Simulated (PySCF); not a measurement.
# GeH2 (SMILES [H][Ge][H]) at BCCD(T)/STO-3G

Aim: the energy change on altering one bond length of GeH2 at BCCD(T)/STO-3G, from 2 runs. Input form: a Python script.

Program for the calculation: PySCF 2.14.0.

13 further runs of the same task are left out: 1 that didn't finish, 12 set aside as unsound or not needed.

## Step 1: Starting point

The species is GeH2 (3 atoms), meant as a singlet with charge 0. SMILES: `[H][Ge][H]`. Geometry: a GFN2-xTB relaxation, a rough one for these elements and not checked as a minimum.

Bond lengths: Ge1–H2 1.609 Å, Ge1–H3 1.607 Å. Angles: H2–Ge1–H3 86.5°.

## Step 2: The energy at BCCD(T)/STO-3G

input.py reads:

```python
from pyscf import gto, cc
from pyscf.cc.bccd import bccd_kernel_

molecule = gto.M(
    atom=[
    ('Ge', (0.004590, -0.009050, -0.781020)),
    ('H', (1.098840, -0.017820, 0.398440)),
    ('H', (-1.103430, 0.026870, 0.382580)),
],
    basis='sto-3g',
    verbose=3,
    max_memory=1860,
    spin=0,
)

myscf = molecule.RHF()
myscf.conv_tol = 1e-10
myscf.kernel()
if not myscf.converged:
    myscf = myscf.newton().run(myscf.mo_coeff, myscf.mo_occ)

mycc = cc.CCSD(myscf, frozen=9).run()
mycc = bccd_kernel_(mycc, diis=True)
e_t = mycc.ccsd_t()
e_final = mycc.e_tot + e_t
print('Final energy', e_final)
```

Run with:

```console
OMP_NUM_THREADS=1 python input.py
```

The program printed:

```text
converged SCF energy = -2052.81779585146
E(CCSD) = -2052.871643862959  E_corr = -0.05384801149918582
BCCD loop starts.

******** <class 'pyscf.cc.ccsd.CCSD'> ********
CC2 = 0
CCSD nocc = 8, nmo = 11
frozen orbitals 9
max_cycle = 50
direct = 0
conv_tol = 1e-07
conv_tol_normt = 1e-05
diis_space = 6
diis_start_cycle = 0
diis_start_energy_diff = 1e+09
Init E_corr(CCSD) = -0.0538229290500613
cycle = 1  E_corr(CCSD) = -0.0548458882582719  dE = -0.00102295921  norm(t1,t2) = 0.0172319
cycle = 2  E_corr(CCSD) = -0.0547585757892113  dE = 8.73124691e-05  norm(t1,t2) = 0.00425083
cycle = 3  E_corr(CCSD) = -0.0546223544838923  dE = 0.000136221305  norm(t1,t2) = 0.00173508
cycle = 4  E_corr(CCSD) = -0.0545638494861085  dE = 5.85049978e-05  norm(t1,t2) = 0.000381329
cycle = 5  E_corr(CCSD) = -0.0545613580823936  dE = 2.49140371e-06  norm(t1,t2) = 5.39674e-05
cycle = 6  E_corr(CCSD) = -0.0545614456045038  dE = -8.75221102e-08  norm(t1,t2) = 1.92135e-05
cycle = 7  E_corr(CCSD) = -0.0545617811289182  dE = -3.35524414e-07  norm(t1,t2) = 7.90029e-06
cycle = 8  E_corr(CCSD) = -0.0545618914305822  dE = -1.10301664e-07  norm(t1,t2) = 3.04894e-06
cycle = 9  E_corr(CCSD) = -0.054561887916387  dE = 3.51419518e-09  norm(t1,t2) = 1.00833e-06
CCSD converged
E(CCSD) = -2052.87167150585  E_corr = -0.05456188791638701
BCC iter:    0  E:   -2052.871671505850  dE:   -2.764e-05  |t1|:    8.028e-04

******** <class 'pyscf.cc.ccsd.CCSD'> ********
CC2 = 0
CCSD nocc = 8, nmo = 11
frozen orbitals 9
max_cycle = 50
direct = 0
conv_tol = 1e-07
conv_tol_normt = 1e-05
diis_space = 6
diis_start_cycle = 0
diis_start_energy_diff = 1e+09
Init E_corr(CCSD) = -0.0545535860323177
cycle = 1  E_corr(CCSD) = -0.0545407150259553  dE = 1.28710064e-05  norm(t1,t2) = 0.000743056
cycle = 2  E_corr(CCSD) = -0.054540827098768  dE = -1.12072813e-07  norm(t1,t2) = 0.000135481
cycle = 3  E_corr(CCSD) = -0.0545431271910715  dE = -2.3000923e-06  norm(t1,t2) = 3.39831e-05
cycle = 4  E_corr(CCSD) = -0.0545440655774965  dE = -9.38386425e-07  norm(t1,t2) = 5.93034e-06
cycle = 5  E_corr(CCSD) = -0.0545442246661032  dE = -1.59088607e-07  norm(t1,t2) = 1.94129e-06
cycle = 6  E_corr(CCSD) = -0.0545441868422467  dE = 3.78238565e-08  norm(t1,t2) = 9.1977e-07
CCSD converged
E(CCSD) = -2052.871671188219  E_corr = -0.05454418684224673
BCC iter:    1  E:   -2052.871671188219  dE:    3.176e-07  |t1|:    1.057e-04

******** <class 'pyscf.cc.ccsd.CCSD'> ********
CC2 = 0
CCSD nocc = 8, nmo = 11
frozen orbitals 9
max_cycle = 50
direct = 0
conv_tol = 1e-07
conv_tol_normt = 1e-05
diis_space = 6
diis_start_cycle = 0
diis_start_energy_diff = 1e+09
Init E_corr(CCSD) = -0.0545449199838804
cycle = 1  E_corr(CCSD) = -0.0545462847978194  dE = -1.36481394e-06  norm(t1,t2) = 8.70536e-05
cycle = 2  E_corr(CCSD) = -0.0545463048407497  dE = -2.00429303e-08  norm(t1,t2) = 1.55201e-05
cycle = 3  E_corr(CCSD) = -0.0545460547937258  dE = 2.50047024e-07  norm(t1,t2) = 3.93287e-06
cycle = 4  E_corr(CCSD) = -0.0545459524699063  dE = 1.0232382e-07  norm(t1,t2) = 6.52356e-07
cycle = 5  E_corr(CCSD) = -0.0545459335363769  dE = 1.89335294e-08  norm(t1,t2) = 1.82486e-07
CCSD converged
E(CCSD) = -2052.871671206836  E_corr = -0.05454593353637689
BCC iter:    2  E:   -2052.871671206836  dE:   -1.862e-08  |t1|:    7.776e-07
CCSD(T) correction = -0.000126566061018506
Final energy -2052.8717977728975
```

Run time: 0.74 s. Hardware: 1 thread of Arm Neoverse V2, shared host; peak memory 0.12 GiB.

## Step 3: The distorted shape, same level

run.py reads:

```python
from pyscf import gto, cc
from pyscf.cc.bccd import bccd_kernel_

mol = gto.M(
    atom=[
    ('Ge', (0.558572, -0.027009, -1.362791)),
    ('H', (1.652822, -0.035779, -0.183331)),
    ('H', (-1.103430, 0.026870, 0.382580)),
],
    max_memory=1860,
    verbose=3,
    basis='sto-3g',
)

calc0 = mol.RHF()
calc0.conv_tol = 1e-10
calc0.kernel()
if not calc0.converged:
    calc0 = calc0.newton().run(calc0.mo_coeff, calc0.mo_occ)

mycc = cc.CCSD(calc0, frozen=9).run()
mycc = bccd_kernel_(mycc, diis=True)
e_t = mycc.ccsd_t()
etot = mycc.e_tot + e_t
print('E(%s) = %.9f' % ('BCCD(T)', etot))
```

Run with:

```console
OMP_NUM_THREADS=1 python run.py
```

The program printed:

```text
converged SCF energy = -2052.67242955997
E(CCSD) = -2052.773433663134  E_corr = -0.1010041031677957
BCCD loop starts.

******** <class 'pyscf.cc.ccsd.CCSD'> ********
CC2 = 0
CCSD nocc = 8, nmo = 11
frozen orbitals 9
max_cycle = 50
direct = 0
conv_tol = 1e-07
conv_tol_normt = 1e-05
diis_space = 6
diis_start_cycle = 0
diis_start_energy_diff = 1e+09
Init E_corr(CCSD) = -0.0989445528966392
cycle = 1  E_corr(CCSD) = -0.108877567592522  dE = -0.0099330147  norm(t1,t2) = 0.0886501
cycle = 2  E_corr(CCSD) = -0.107275425765658  dE = 0.00160214183  norm(t1,t2) = 0.0135155
cycle = 3  E_corr(CCSD) = -0.106909916126592  dE = 0.000365509639  norm(t1,t2) = 0.00530221
cycle = 4  E_corr(CCSD) = -0.106404459012257  dE = 0.000505457114  norm(t1,t2) = 0.00277605
cycle = 5  E_corr(CCSD) = -0.106378005311513  dE = 2.64537007e-05  norm(t1,t2) = 0.000582028
cycle = 6  E_corr(CCSD) = -0.106383882176271  dE = -5.87686476e-06  norm(t1,t2) = 0.000274001
cycle = 7  E_corr(CCSD) = -0.106391937523356  dE = -8.05534708e-06  norm(t1,t2) = 8.30119e-05
cycle = 8  E_corr(CCSD) = -0.106392968374949  dE = -1.03085159e-06  norm(t1,t2) = 1.89266e-05
cycle = 9  E_corr(CCSD) = -0.106393078908661  dE = -1.10533712e-07  norm(t1,t2) = 7.78608e-06
cycle = 10  E_corr(CCSD) = -0.106392937561701  dE = 1.4134696e-07  norm(t1,t2) = 2.70513e-06
cycle = 11  E_corr(CCSD) = -0.106392898794056  dE = 3.87676455e-08  norm(t1,t2) = 9.04662e-07
CCSD converged
E(CCSD) = -2052.773471040879  E_corr = -0.1063928987940555
BCC iter:    0  E:   -2052.773471040879  dE:   -3.738e-05  |t1|:    2.141e-02

******** <class 'pyscf.cc.ccsd.CCSD'> ********
CC2 = 0
CCSD nocc = 8, nmo = 11
frozen orbitals 9
max_cycle = 50
direct = 0
conv_tol = 1e-07
conv_tol_normt = 1e-05
diis_space = 6
diis_start_cycle = 0
diis_start_energy_diff = 1e+09
Init E_corr(CCSD) = -0.105515853878746
cycle = 1  E_corr(CCSD) = -0.103869370594576  dE = 0.00164648328  norm(t1,t2) = 0.0246559
cycle = 2  E_corr(CCSD) = -0.104341254859831  dE = -0.000471884265  norm(t1,t2) = 0.00350367
cycle = 3  E_corr(CCSD) = -0.10442951643133  dE = -8.82615715e-05  norm(t1,t2) = 0.0011326
cycle = 4  E_corr(CCSD) = -0.104553830248361  dE = -0.000124313817  norm(t1,t2) = 0.000476931
cycle = 5  E_corr(CCSD) = -0.104557435780351  dE = -3.60553199e-06  norm(t1,t2) = 5.23864e-05
cycle = 6  E_corr(CCSD) = -0.104558179829207  dE = -7.44048856e-07  norm(t1,t2) = 1.46578e-05
cycle = 7  E_corr(CCSD) = -0.104558526695205  dE = -3.46865997e-07  norm(t1,t2) = 5.919e-06
cycle = 8  E_corr(CCSD) = -0.104558505027502  dE = 2.16677023e-08  norm(t1,t2) = 1.29979e-06
CCSD converged
E(CCSD) = -2052.773479724591  E_corr = -0.1045585050275023
BCC iter:    1  E:   -2052.773479724591  dE:   -8.684e-06  |t1|:    2.112e-03

******** <class 'pyscf.cc.ccsd.CCSD'> ********
CC2 = 0
CCSD nocc = 8, nmo = 11
frozen orbitals 9
max_cycle = 50
direct = 0
conv_tol = 1e-07
conv_tol_normt = 1e-05
diis_space = 6
diis_start_cycle = 0
diis_start_energy_diff = 1e+09
Init E_corr(CCSD) = -0.104598131095837
cycle = 1  E_corr(CCSD) = -0.104752140589285  dE = -0.000154009493  norm(t1,t2) = 0.00222449
cycle = 2  E_corr(CCSD) = -0.10471126204469  dE = 4.08785446e-05  norm(t1,t2) = 0.000312467
cycle = 3  E_corr(CCSD) = -0.10470451485615  dE = 6.74718854e-06  norm(t1,t2) = 0.000100354
cycle = 4  E_corr(CCSD) = -0.104694141799411  dE = 1.03730567e-05  norm(t1,t2) = 4.18902e-05
cycle = 5  E_corr(CCSD) = -0.104693803240906  dE = 3.38558505e-07  norm(t1,t2) = 5.76096e-06
cycle = 6  E_corr(CCSD) = -0.104693758992371  dE = 4.4248535e-08  norm(t1,t2) = 2.54994e-06
CCSD converged
E(CCSD) = -2052.773478725914  E_corr = -0.1046937589923708
BCC iter:    2  E:   -2052.773478725914  dE:    9.987e-07  |t1|:    1.125e-05

******** <class 'pyscf.cc.ccsd.CCSD'> ********
CC2 = 0
CCSD nocc = 8, nmo = 11
frozen orbitals 9
max_cycle = 50
direct = 0
conv_tol = 1e-07
conv_tol_normt = 1e-05
diis_space = 6
diis_start_cycle = 0
diis_start_energy_diff = 1e+09
Init E_corr(CCSD) = -0.104693837719441
cycle = 1  E_corr(CCSD) = -0.104693863476192  dE = -2.57567515e-08  norm(t1,t2) = 9.94259e-06
CCSD converged
E(CCSD) = -2052.77347875514  E_corr = -0.1046938634761922
BCC iter:    3  E:   -2052.773478755140  dE:   -2.923e-08  |t1|:    1.885e-06
CCSD(T) correction = -0.000201788389794328
E(BCCD(T)) = -2052.773680544
```

It took 0.8 s on 1 thread of Arm Neoverse V2, shared host; peak memory 0.12 GiB.

## Step 4: Outcome

Level: BCCD(T)/STO-3G, 9 core orbitals frozen.

| quantity | value |
| --- | --- |
| first shape: total energy | -2052.87180 Eh |
| first shape: correlation energy (9 core orbitals frozen) | -54.0 mEh |
| first shape: (T) correction | -0.13 mEh |
| distorted shape: total energy | -2052.77368 Eh |
| distorted shape: correlation energy (9 core orbitals frozen) | -101.3 mEh |
| distorted shape: (T) correction | -0.20 mEh |
| energy change with the Ge1–H3 bond stretched from 1.607 to 2.411 Å | 2.670 eV |

With the Ge1–H3 bond stretched from 1.607 to 2.411 Å the energy rises by 2.67 eV (258 kJ/mol). The first shape isn't relaxed at this level, so the change isn't measured from a minimum. A restricted reference can't describe the breaking bond well at this length. The minimal basis adds a large error of its own. The triples (first shape) make up 0.2 % of the correlation energy. The triples (distorted shape) make up 0.2 % of the correlation energy.
